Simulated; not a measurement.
# NbTe4: what a guessed cell relaxes into

The task: take a trial cell of NbTe4 to zero force and stress.

Program: an electronic-structure code. Level of theory: DFT PBE, scalar-relativistic, plane waves, PAW. These are calculated values, not measurements.

1 further run of the same task is left out (it didn't finish). Runs told in other sessions of the task aren't counted.

## Step 1: The starting structure

Symmetry: F-43m, No. 216, cubic system. The conventional cell has a = 8.903 Å, b = 8.903 Å, c = 8.903 Å, α = 90.00°, β = 90.00°, γ = 90.00°. Nb (site symmetry -43m) has 12 Te at 3.66 Å in its first shell of neighbours. Te (site symmetry 3m) has 6 Te at 2.83 to 3.47 Å and 3 Nb at 3.66 Å in its first shell of neighbours.

Structure file:

```
CELL_PARAMETERS angstrom
0.00000 4.45142 4.45142
4.45142 0.00000 4.45142
4.45142 4.45142 0.00000
ATOMIC_POSITIONS crystal
Nb 0.25000 0.25000 0.25000
Te 0.61239 0.61239 0.61239
Te 0.61239 0.61239 0.16284
Te 0.61239 0.16284 0.61239
Te 0.16284 0.61239 0.61239
```

The cell is invented: random cell by space group and Wyckoff sites (F-43m, No. 216). Its size is a rough estimate.

## Step 2: A first look at the guess

File input.yaml:

```yaml
crystal:
  lattice:
    - [0.0, 4.45141633, 4.45141633]
    - [4.45141633, 0.0, 4.45141633]
    - [4.45141633, 4.45141633, 0.0]
  atoms:
    - { symbol: Nb, position: [0.25, 0.25, 0.25] }
    - { symbol: Te, position: [0.61238805, 0.61238805, 0.61238805] }
    - { symbol: Te, position: [0.61238805, 0.61238805, 0.16283586] }
    - { symbol: Te, position: [0.61238805, 0.16283586, 0.61238805] }
    - { symbol: Te, position: [0.16283586, 0.61238805, 0.61238805] }
basis:
  ecutwfc: 420
kpoints:
  mp_grid: { grid: [4, 4, 4] }
hamiltonian:
  xc: pbe
scf:
  occupations: { method: gaussian, width: 0.1 }
  lower_state_search: "off"
output:
  forces: true
  stress: true
  eigenvalues: true
```

On the command line:

```
> dft run input.yaml --threads 1 --pin off --max-ram 2560MiB --backend cpu --events-out ev --progress --plain --runs-dir out
```

Output (excerpt; [...] marks lines left out):

```text
Warning: RAYON_NUM_THREADS=1 ignored (pool sized by the plan → 1); use --threads N
[...]
Pseudopotentials: kind: paw
Pseudopotential: Nb, paw, valence charge 13, recommended cutoff 420 eV (normal), Nb.paw
Pseudopotential: Te, paw, valence charge 16, recommended cutoff 420 eV (normal), Te.paw
Functional definition: PBE
[...]
Crystal: 5 atoms, lattice volume = 176.411 Å³
Basis set: ecut = 420 eV, 3479 PW (Γ), exchange–correlation on 90×90×90 points (8 copies of the dense FFT grid, shifted against one another)
Bands: 47, of which v1, the nominal top of the filled ones, is band 39 counted from 1 (38 counted from 0)
Symmetry: 24 space group operations
Space group: F-43m (ITA 216), of the structure as read, at distance tolerance 5.6e-5 Å
k-points: 8 of 64 (time reversal used)
[...]
SCF iter   1: F=—  HF=-32464.985570 eV  |F-HF|=—  |Δ(HF+E_count)|=         —  Δρ=1.36e-2  dr2=1.17e0  ethr=1.77e-3  ⟨swp⟩=8.8  Hψ=1571  notcnv=0
[...]
SCF iter   8: F=-32464.939964 eV  HF=-32464.939964 eV  |F-HF|=7.32e-9  |Δ(HF+E_count)|=   8.65e-8  Δρ=2.46e-6  dr2=2.29e-8  ethr=1.30e-10  ⟨swp⟩=10.9  Hψ=1527  notcnv=0
[...]
SCF converged after 8 iterations
Free energy (F): -32464.939964 eV
[...]
E sigma→0 (E₀):  -32464.917975 eV
Entropy (-TS):   -0.043978 eV (-8.796 meV/atom)
Fermi energy:    8.705600 eV
[...]
--- Forces (eV/Å), atoms counted from 1 ---
  atom   1  Nb    -0.00000000    -0.00000000     0.00000000
  atom   2  Te     2.19403079     2.19403079     2.19403079
  atom   3  Te    -2.19403079    -2.19403079     2.19403079
  atom   4  Te    -2.19403079     2.19403079    -2.19403079
  atom   5  Te     2.19403079    -2.19403079    -2.19403079
[...]
--- Stress (GPa, compression-positive) ---
        2.955954      -0.000000       0.000000
        0.000000       2.955954      -0.000000
        0.000000      -0.000000       2.955954
  P = ⅓ Tr σ = 2.9560 GPa (29.560 kbar)
--- Band table (eV; the first three rows and the last of 8) ---
[...]
```

It took 9.3 s on 1 thread of Intel Xeon at 2.50GHz (Skylake/Cascade Lake), shared host; peak memory 0.42 GiB.

The probe gives pressure 3.0 GPa, largest force 3.80 eV/Å, gap on this mesh none (metal). A cheap, loose relaxation comes first.

## Step 3: Coarse relaxation

Edit input.yaml of step 2 so:

```diff
@@ -24 +24,6 @@
   eigenvalues: true
+relax:
+  adjacent_minimum: "off"
+  f_tol: 0.04
+  max_steps: 70
+  cell: { stress_tol: 0.4 }
```

On the command line:

```
> dft run input.yaml --threads 1 --pin off --max-ram 2560MiB --backend cpu --events-out ev --progress --plain --runs-dir out
```

Output:

```text
Warning: RAYON_NUM_THREADS=1 ignored (pool sized by the plan → 1); use --threads N
Engine: dft, x86_64-unknown-linux-gnu
[... 4 set-up lines as earlier in the session ...]
  parameter kappa = 0.804
  parameter beta = 0.06672455060314922
  exchange = pbe_x(kappa = kappa, mu = beta*pi^2/3)
  correlation = pbe_c(beta = beta)
Crystal: 5 atoms, lattice volume = 176.411 Å³
Basis set: ecut = 420 eV, 3479 PW (Γ), exchange–correlation on 90×90×90 points (8 copies of the dense FFT grid, shifted against one another)
Bands: 47, of which v1, the nominal top of the filled ones, is band 39 counted from 1 (38 counted from 0)
[... 2 set-up lines as earlier in the session ...]
k-points: 8 of 64 (time reversal used)
Non-local potential: Nb, projectors of the file, l = 0: 3, l = 1: 2, l = 2: 2, l = 3: 1
Non-local potential: Te, projectors of the file, l = 0: 2, l = 1: 2, l = 2: 2, l = 3: 2
PAW form: soft (Blöchl's): semilocal exchange-correlation on the pseudo side does not see the compensation charge
PAW one-centre angular grid: Nb, 590 points (default); XC on 64 Gauss nodes
PAW one-centre angular grid: Te, 590 points (default); XC on 64 Gauss nodes
Initial density: superposition of atomic densities (neutral atoms: chi_scale 0, normalization atom), corrected by the library's trained network
Initial wavefunctions: pseudopotential atomic-orbital guess
Functional: x = pbe(κ = 0.804, μ = 0.2195149727645171), c = pbe(β = 0.06672455060314922)
SCF iter   1: F=—  HF=-32464.985570 eV  |F-HF|=—  |Δ(HF+E_count)|=         —  Δρ=1.36e-2  dr2=1.17e0  ethr=1.77e-3  ⟨swp⟩=8.8  Hψ=1571  notcnv=0
preconditioner: auto → LDOS  [metal: Δε(μ)=0.035 eV  Ē_g=6.654 eV  σ=0.100 eV  W_gap=0.19  n_scr=50 (ndim 8)  ℏωp=15.1 eV  f_vac=0.117  D(μ)=9.64/eV (n_scr^D=88)  β→1.0]
SCF iter   2: F=—  HF=-32464.940497 eV  |F-HF|=—  |Δ(HF+E_count)|=   4.51e-2  Δρ=3.13e-3  dr2=2.69e-2  ethr=1.52e-3  ⟨swp⟩=1.1  Hψ=442  notcnv=0  defer=6
SCF iter   3: F=—  HF=-32464.941734 eV  |F-HF|=—  |Δ(HF+E_count)|=   1.24e-3  Δρ=2.16e-3  dr2=2.75e-2  ethr=3.49e-5  ⟨swp⟩=2.0  Hψ=480  notcnv=0  defer=8
SCF iter   4: F=—  HF=-32464.940140 eV  |F-HF|=—  |Δ(HF+E_count)|=   1.59e-3  Δρ=5.46e-4  dr2=9.88e-4  ethr=3.49e-5  ⟨swp⟩=2.4  Hψ=666  notcnv=0  defer=8
SCF iter   5: F=—  HF=-32464.939906 eV  |F-HF|=—  |Δ(HF+E_count)|=   2.35e-4  Δρ=1.15e-4  dr2=4.75e-5  ethr=1.28e-6  ⟨swp⟩=2.0  Hψ=661  notcnv=0  defer=8
SCF iter   6: F=—  HF=-32464.939963 eV  |F-HF|=—  |Δ(HF+E_count)|=   5.71e-5  Δρ=2.06e-5  dr2=1.54e-6  ethr=6.17e-8  ⟨swp⟩=2.1  Hψ=489  notcnv=0  defer=8
SCF iter   7: F=—  HF=-32464.939964 eV  |F-HF|=—  |Δ(HF+E_count)|=   1.33e-6  Δρ=6.22e-6  dr2=2.12e-7  ethr=2.01e-9  ⟨swp⟩=3.1  Hψ=756  notcnv=0  defer=8
SCF iter   8: F=-32464.939964 eV  HF=-32464.939964 eV  |F-HF|=6.90e-9  |Δ(HF+E_count)|=   8.65e-8  Δρ=2.45e-6  dr2=2.25e-8  ethr=1.30e-10  ⟨swp⟩=10.9  Hψ=1527  notcnv=0
SCF 1 converged in 8 iterations: F = -32464.939964 eV  dr2 = 2.25e-8
relax step   1: F+E_penalty+E_count = -32464.93996403 eV  Δ(F+E_penalty+E_count) = +0.000e0 eV  max|allowed force component| = 2.194e0 eV/Å  Δτ_max = 0.0000 Å  P = +2.956 GPa  Ω = 176.411 Å³  (8 SCF iters, dr2 threshold 1.00e-7 eV, accepted)
Crystal: 5 atoms, lattice volume = 176.157 Å³
Initial density: handed on by an earlier stage of this run
Initial wavefunctions: those handed on with the density
iter 1 solved again at ethr=5.15e-4 eV; its pass at ethr=3.10e-3 eV (dr2=3.96e-1 eV) is discarded
SCF iter   1: F=—  HF=-32466.233350 eV  |F-HF|=—  |Δ(HF+E_count)|=         —  Δρ=8.43e-3  dr2=4.47e-1  ethr=5.15e-4  ⟨swp⟩=1.0  Hψ=1728  notcnv=0
eigensolver tolerance schedule calibrated: the retry pair's looser diagonalisation under-reported the residual by θ = 0.11 (0.15/decade); ethr = c·dr2/N_el runs at the constant in force after the calibration composes with the one it found (an armed cap, an earlier calibration), c = 4.7e-2
preconditioner: auto → LDOS  [metal: Δε(μ)=0.064 eV  Ē_g=6.490 eV  σ=0.100 eV  W_gap=0.34  n_scr=50 (ndim 8)  ℏωp=15.1 eV  f_vac=0.110  D(μ)=11.65/eV (n_scr^D=136)  β→1.0]
SCF iter   2: F=—  HF=-32466.218446 eV  |F-HF|=—  |Δ(HF+E_count)|=   1.49e-2  Δρ=3.13e-3  dr2=2.41e-2  ethr=2.72e-4  ⟨swp⟩=2.0  Hψ=527  notcnv=0
SCF iter   3: F=—  HF=-32466.215891 eV  |F-HF|=—  |Δ(HF+E_count)|=   2.56e-3  Δρ=1.82e-3  dr2=1.49e-2  ethr=1.46e-5  ⟨swp⟩=2.0  Hψ=738  notcnv=0
SCF iter   4: F=—  HF=-32466.214406 eV  |F-HF|=—  |Δ(HF+E_count)|=   1.49e-3  Δρ=7.72e-4  dr2=3.49e-3  ethr=9.05e-6  ⟨swp⟩=2.0  Hψ=663  notcnv=0
SCF iter   5: F=—  HF=-32466.214248 eV  |F-HF|=—  |Δ(HF+E_count)|=   1.57e-4  Δρ=1.34e-4  dr2=7.42e-5  ethr=2.12e-6  ⟨swp⟩=1.0  Hψ=376  notcnv=0
SCF iter   6: F=—  HF=-32466.214296 eV  |F-HF|=—  |Δ(HF+E_count)|=   4.78e-5  Δρ=5.62e-5  dr2=1.55e-5  ethr=4.51e-8  ⟨swp⟩=3.0  Hψ=726  notcnv=0
SCF iter   7: F=—  HF=-32466.214296 eV  |F-HF|=—  |Δ(HF+E_count)|=   3.88e-7  Δρ=1.39e-5  dr2=1.03e-6  ethr=9.44e-9  ⟨swp⟩=2.0  Hψ=397  notcnv=0
SCF iter   8: F=-32466.214296 eV  HF=-32466.214296 eV  |F-HF|=1.74e-8  |Δ(HF+E_count)|=   1.59e-8  Δρ=2.43e-6  dr2=2.81e-8  ethr=3.04e-10  ⟨swp⟩=6.1  Hψ=1393  notcnv=0
SCF 2 converged in 8 iterations: F = -32466.214296 eV  dr2 = 2.81e-8
relax step   2: F+E_penalty+E_count = -32466.21429647 eV  Δ(F+E_penalty+E_count) = -1.274e0 eV  max|allowed force component| = 1.093e-1 eV/Å  Δτ_max = 0.1949 Å  P = -1.090 GPa  Ω = 176.157 Å³  energy of the carried Pulay correction = +3.694e-5 eV  (8 SCF iters, dr2 threshold 5.00e-7 eV, accepted)
Crystal: 5 atoms, lattice volume = 173.579 Å³
Basis set: ecut = 420 eV, 3383 PW (Γ), exchange–correlation on 90×90×90 points (8 copies of the dense FFT grid, shifted against one another)
iter 1 solved again at ethr=4.84e-5 eV; its pass at ethr=3.10e-3 eV (dr2=3.72e-2 eV) is discarded
SCF iter   1: F=—  HF=-32466.232747 eV  |F-HF|=—  |Δ(HF+E_count)|=         —  Δρ=2.30e-3  dr2=3.74e-2  ethr=4.84e-5  ⟨swp⟩=1.0  Hψ=1659  notcnv=0
preconditioner: auto → LDOS  [metal: Δε(μ)=0.047 eV  Ē_g=6.508 eV  σ=0.100 eV  W_gap=0.26  n_scr=50 (ndim 8)  ℏωp=15.2 eV  f_vac=0.110  D(μ)=12.00/eV (n_scr^D=136)  β→1.0]
SCF iter   2: F=—  HF=-32466.231027 eV  |F-HF|=—  |Δ(HF+E_count)|=   1.72e-3  Δρ=4.69e-4  dr2=4.29e-4  ethr=4.84e-5  ⟨swp⟩=1.0  Hψ=376  notcnv=0
SCF iter   3: F=—  HF=-32466.231038 eV  |F-HF|=—  |Δ(HF+E_count)|=   1.07e-5  Δρ=3.78e-4  dr2=8.30e-4  ethr=5.57e-7  ⟨swp⟩=2.0  Hψ=678  notcnv=0
SCF iter   4: F=—  HF=-32466.230995 eV  |F-HF|=—  |Δ(HF+E_count)|=   4.30e-5  Δρ=8.04e-5  dr2=1.77e-5  ethr=5.57e-7  ⟨swp⟩=2.6  Hψ=679  notcnv=0
SCF iter   5: F=—  HF=-32466.230990 eV  |F-HF|=—  |Δ(HF+E_count)|=   4.50e-6  Δρ=2.11e-5  dr2=1.26e-6  ethr=2.29e-8  ⟨swp⟩=2.0  Hψ=670  notcnv=0
SCF iter   6: F=-32466.230991 eV  HF=-32466.230991 eV  |F-HF|=2.59e-7  |Δ(HF+E_count)|=   3.99e-7  Δρ=8.66e-6  dr2=3.46e-7  ethr=6.49e-10  ⟨swp⟩=7.0  Hψ=1490  notcnv=0
SCF 3 converged in 6 iterations: F = -32466.230991 eV  dr2 = 3.46e-7
relax step   3: F+E_penalty+E_count = -32466.23099053 eV  Δ(F+E_penalty+E_count) = -1.669e-2 eV  max|allowed force component| = 6.247e-2 eV/Å  Δτ_max = 0.0050 Å  P = -0.557 GPa  Ω = 173.579 Å³  energy of the carried Pulay correction = +4.158e-4 eV  (6 SCF iters, dr2 threshold 5.00e-7 eV, accepted)
Crystal: 5 atoms, lattice volume = 170.978 Å³
iter 1 solved again at ethr=4.97e-5 eV; its pass at ethr=3.10e-3 eV (dr2=3.83e-2 eV) is discarded
SCF iter   1: F=—  HF=-32466.238835 eV  |F-HF|=—  |Δ(HF+E_count)|=         —  Δρ=2.35e-3  dr2=3.83e-2  ethr=4.97e-5  ⟨swp⟩=1.0  Hψ=1666  notcnv=0
preconditioner: auto → LDOS  [metal: Δε(μ)=0.047 eV  Ē_g=6.578 eV  σ=0.100 eV  W_gap=0.26  n_scr=50 (ndim 8)  ℏωp=15.3 eV  f_vac=0.107  D(μ)=11.32/eV (n_scr^D=112)  β→1.0]
SCF iter   2: F=—  HF=-32466.237005 eV  |F-HF|=—  |Δ(HF+E_count)|=   1.83e-3  Δρ=4.98e-4  dr2=5.00e-4  ethr=4.97e-5  ⟨swp⟩=1.0  Hψ=376  notcnv=0
SCF iter   3: F=—  HF=-32466.237012 eV  |F-HF|=—  |Δ(HF+E_count)|=   6.55e-6  Δρ=3.68e-4  dr2=7.81e-4  ethr=6.49e-7  ⟨swp⟩=2.0  Hψ=675  notcnv=0
SCF iter   4: F=—  HF=-32466.236973 eV  |F-HF|=—  |Δ(HF+E_count)|=   3.89e-5  Δρ=8.37e-5  dr2=1.91e-5  ethr=6.49e-7  ⟨swp⟩=2.1  Hψ=677  notcnv=0
SCF iter   5: F=—  HF=-32466.236968 eV  |F-HF|=—  |Δ(HF+E_count)|=   4.81e-6  Δρ=2.20e-5  dr2=1.34e-6  ethr=2.48e-8  ⟨swp⟩=2.0  Hψ=670  notcnv=0
SCF iter   6: F=-32466.236968 eV  HF=-32466.236969 eV  |F-HF|=2.50e-7  |Δ(HF+E_count)|=   4.11e-7  Δρ=8.70e-6  dr2=3.46e-7  ethr=6.49e-10  ⟨swp⟩=7.0  Hψ=1519  notcnv=0
SCF 4 converged in 6 iterations: F = -32466.236968 eV  dr2 = 3.46e-7
relax step   4: F+E_penalty+E_count = -32466.23696842 eV  Δ(F+E_penalty+E_count) = -5.978e-3 eV  max|allowed force component| = 9.311e-3 eV/Å  Δτ_max = 0.0068 Å  P = +0.034 GPa  Ω = 170.978 Å³  energy of the carried Pulay correction = +8.036e-4 eV  (6 SCF iters, dr2 threshold 5.00e-7 eV, accepted)
Initial wavefunctions: pseudopotential atomic-orbital guess (no wavefunctions were taken with the density)
iter 1 solved again at ethr=3.26e-6 eV; its pass at ethr=3.10e-3 eV (dr2=2.51e-3 eV) is discarded
SCF iter   1: F=—  HF=-32466.236164 eV  |F-HF|=—  |Δ(HF+E_count)|=         —  Δρ=2.88e-5  dr2=5.94e-7  ethr=3.26e-6  ⟨swp⟩=3.1  Hψ=2330  notcnv=0
eigensolver tolerance schedule: the retry pair's looser diagonalisation over-reported the residual by 4228.84 of it (diagonalisation noise at an unbounded share of the residual, at the tolerance the schedule requests for it); recorded, not acted on — ethr = c·dr2/N_el stays at c = 1.0e-1
preconditioner: auto → LDOS  [metal: Δε(μ)=0.058 eV  Ē_g=6.588 eV  σ=0.100 eV  W_gap=0.32  n_scr=50 (ndim 8)  ℏωp=15.3 eV  f_vac=0.108  D(μ)=11.20/eV (n_scr^D=112)  β→1.0]
SCF iter   2: F=—  HF=-32466.236223 eV  |F-HF|=—  |Δ(HF+E_count)|=   5.83e-5  Δρ=1.46e-5  dr2=6.12e-7  ethr=7.71e-10  ⟨swp⟩=3.4  Hψ=892  notcnv=0
SCF iter   3: F=—  HF=-32466.236223 eV  |F-HF|=—  |Δ(HF+E_count)|=   1.96e-7  Δρ=2.84e-6  dr2=2.09e-8  ethr=7.71e-10  ⟨swp⟩=2.1  Hψ=655  notcnv=0
SCF iter   4: F=—  HF=-32466.236223 eV  |F-HF|=—  |Δ(HF+E_count)|=   6.00e-9  Δρ=1.11e-6  dr2=5.42e-9  ethr=2.71e-11  ⟨swp⟩=3.0  Hψ=720  notcnv=0
SCF iter   5: F=-32466.236223 eV  HF=-32466.236223 eV  |F-HF|=1.55e-9  |Δ(HF+E_count)|=  7.17e-10  Δρ=8.73e-7  dr2=2.25e-9  ethr=4.16e-12  ⟨swp⟩=6.4  Hψ=1415  notcnv=0
SCF 5 converged in 5 iterations: F = -32466.236223 eV  dr2 = 2.25e-9
relax step   5: F+E_penalty+E_count = -32466.23622257 eV  Δ(F+E_penalty+E_count) = +7.458e-4 eV  max|allowed force component| = 9.310e-3 eV/Å  Δτ_max = 0.0000 Å  P = +0.033 GPa  Ω = 170.978 Å³  stress off target by 3.30e-2 GPa  SCF on the basis re-selected at this cell (its energy is not comparable with the rows above)  (5 SCF iters)
basis re-selected at this cell: Δ(F+E_penalty+E_count) = +7.458e-4 eV, ΔP = -0.001 GPa vs the last step (what re-selecting the basis moved, of the pressure what is left beyond the Pulay correction that the steps carried, after the strain that the cell walked since its last selection, with what the two solves' SCF thresholds leave and, on support functions, any second-order correction that the steps lacked; it is no measure of the basis error at this ecutwfc). This SCF's stress stands 3.30e-2 GPa from its target on what of the cell is left free (relax.cell.stress_tol is 4.00e-1 GPa) and its largest allowed force component is 9.31e-3 eV/Å (relax.f_tol is 4.00e-2 eV/Å): within both
SCF converged after 5 iterations
Free energy (F): -32466.236223 eV
Harris-Foulkes:  -32466.236223 eV  (|F-HF|=1.55e-9)
Internal energy: -32466.180214 eV  (E = F + TS)
E sigma→0 (E₀):  -32466.208218 eV
Entropy (-TS):   -0.056008 eV (-11.202 meV/atom)
Fermi energy:    9.119031 eV
--- Per-component energies (eV) ---
  E_band       = -1263.379922
  E_kinetic    = 1109.383996
  E_local      = -7002.766869  (includes V_loc(G=0)·N_el)
  E_nonlocal   = -1117.647669
  E_hartree    = 3997.080367
  E_xc         = -667.267797
  E_vxc        = -622.034662  (∫ρ·V_xc dr)
  E_paw        = -21721.618868  (= ΣΔE_a)
  E_vpaw       = -1624.473510  (= ΣTr[D̂ρ^β])
  E_aug_tail   = -0.000661  (compensation charges beyond the density's cutoff)
  E_ewald      = -7063.342712
  E_smearing   = -0.056008  (= −TS)
  E_closure    = -0.000000  (closes the sum)
  Σ components = -32466.236223   (vs F -32466.236223, Δ=0.00e0)
--- Forces (eV/Å), atoms counted from 1 ---
  atom   1  Nb     0.00000000    -0.00000000    -0.00000000
  atom   2  Te     0.00931003     0.00931003     0.00931003
  atom   3  Te    -0.00931003    -0.00931003     0.00931003
  atom   4  Te    -0.00931003     0.00931003    -0.00931003
  atom   5  Te     0.00931003    -0.00931003    -0.00931003
  max |Σ_I F_I| component: 1.91e-17 eV/Å
--- Stress (GPa, compression-positive) ---
        0.032980       0.000000       0.000000
        0.000000       0.032980      -0.000000
        0.000000       0.000000       0.032980
  P = ⅓ Tr σ = 0.0330 GPa (0.330 kbar)
--- Band table (eV; the first three rows and the last of 8) ---
  k-point 0: bands = ["-46.6789", "-28.6883", "-28.6491", "-28.6491", "-28.6491", "-28.6367", "-28.6367", "-28.5928", "-28.5928", "-28.5928", "-28.5581", "-28.5581", "-28.5581", "-28.5220", "-28.5220", "-28.5220", "-28.5109", "-28.5109", "-28.4974", "-28.4974", "-28.4974", "-22.7174", "-22.7174", "-22.7174", "-5.2184", "-1.4918", "-1.4918", "-1.4918", "1.3273", "3.8672", "3.8672", "3.8672", "5.1327", "5.1327", "8.3559", "9.3447", "9.3447", "9.3447", "9.8942", "9.8942", "10.5670", "10.5670", "10.5670", "11.2285", "11.2285", "11.2285", "11.9621"]
  k-point 1: bands = ["-46.6789", "-28.6811", "-28.6455", "-28.6450", "-28.6450", "-28.6290", "-28.6290", "-28.6035", "-28.5938", "-28.5938", "-28.5665", "-28.5665", "-28.5581", "-28.5220", "-28.5199", "-28.5199", "-28.5115", "-28.5115", "-28.5013", "-28.5013", "-28.4974", "-22.7175", "-22.7174", "-22.7174", "-4.9870", "-2.3798", "-1.5548", "-1.5548", "2.2053", "4.1808", "4.1808", "4.2547", "5.4063", "5.4063", "8.6123", "8.6123", "8.8862", "9.0665", "9.5971", "9.6093", "9.6093", "9.8419", "9.8419", "10.6067", "11.5671", "11.5671", "11.6610"]
  k-point 2: bands = ["-46.6789", "-28.6738", "-28.6433", "-28.6433", "-28.6328", "-28.6235", "-28.6095", "-28.6095", "-28.6014", "-28.6014", "-28.5783", "-28.5783", "-28.5581", "-28.5221", "-28.5163", "-28.5163", "-28.5124", "-28.5124", "-28.5062", "-28.5062", "-28.4974", "-22.7176", "-22.7174", "-22.7174", "-4.6239", "-3.1733", "-1.6143", "-1.6143", "2.5745", "4.4094", "4.4094", "6.0608", "6.5421", "6.5421", "6.7001", "6.8904", "6.8904", "8.8058", "9.2204", "9.2204", "9.7668", "9.7668", "9.9194", "10.6476", "11.6852", "11.6852", "12.2272"]
  k-point 7: bands = ["-46.6789", "-28.6567", "-28.6530", "-28.6343", "-28.6329", "-28.6176", "-28.6141", "-28.6098", "-28.6079", "-28.5888", "-28.5858", "-28.5744", "-28.5743", "-28.5192", "-28.5187", "-28.5141", "-28.5132", "-28.5104", "-28.5092", "-28.5039", "-28.5039", "-22.7176", "-22.7175", "-22.7175", "-4.0462", "-3.8726", "-1.7681", "-1.7470", "4.1075", "4.1980", "4.5822", "5.0897", "6.3520", "6.5458", "6.6935", "6.9284", "8.3903", "8.9960", "9.0774", "9.0810", "9.2825", "9.4013", "9.8743", "10.3435", "10.4002", "11.3027", "12.7151"]
--- Relaxed structure (4 steps of the walk, 4 accepted, 1 SCFs on fresh bases) ---
  F+E_penalty+E_count = -32466.23622257 eV   max|allowed force component| = 9.310e-3 eV/Å   (the final SCF, on the basis selected at the relaxed cell)
  cell:  # Å, volume = 170.9776 Å³
    - [-7.108043985889348e-33, 4.405242065183161, 4.405242065183161]
    - [4.405242065183161, -4.917034011744245e-33, 4.405242065183161]
    - [4.405242065183161, 4.405242065183161, -7.515673748520994e-33]
  atoms:
    - { symbol: Nb, position: [0.25, 0.25, 0.25] }
    - { symbol: Te, position: [0.6242636914590871, 0.6242636914590871, 0.6242636914590871] }
    - { symbol: Te, position: [0.6242636914590871, 0.6242636914590871, 0.12720892562273867] }
    - { symbol: Te, position: [0.6242636914590871, 0.12720892562273867, 0.6242636914590871] }
    - { symbol: Te, position: [0.12720892562273867, 0.6242636914590871, 0.6242636914590871] }
```

Wall time 48 s (1 thread of Intel Xeon at 2.50GHz (Skylake/Cascade Lake), shared host); peak memory 0.45 GiB.

Step by step:

| step | E - E(step 1) (eV/cell) | largest force component (eV/Å) | pressure (GPa) | volume (Å³) |
| --- | --- | --- | --- | --- |
| 1 | 0.0000 | 2.1940 | 2.96 | 176.41 |
| 2 | -1.2743 | 0.1093 | -1.09 | 176.16 |
| 3 | -1.2910 | 0.0625 | -0.56 | 173.58 |
| 4 | -1.2970 | 0.0093 | 0.03 | 170.98 |
| 5 | -1.2963 | 0.0093 | 0.03 | 170.98 |

Step 1 is the start. Step 5 repeats the geometry before it on a plane-wave basis chosen anew for that cell, so its energy need not be comparable with the rows above.

Lengths and angles in the start's conventional setting:

|  | before | after | change |
| --- | --- | --- | --- |
| a (Å) | 8.903 | 8.810 | -1.0 % |
| b (Å) | 8.903 | 8.810 | -1.0 % |
| c (Å) | 8.903 | 8.810 | -1.0 % |
| volume (Å³/atom) | 35.28 | 34.20 | -3.1 % |
| shortest distance (Å) | 2.830 | 3.097 | +9.4 % |
| space group (0.01 Å) | F-43m | F-43m | same |

The run keeps the 24 symmetry operations of the start, so it could not have lowered the symmetry.

(Continued in part 2 of 2.)
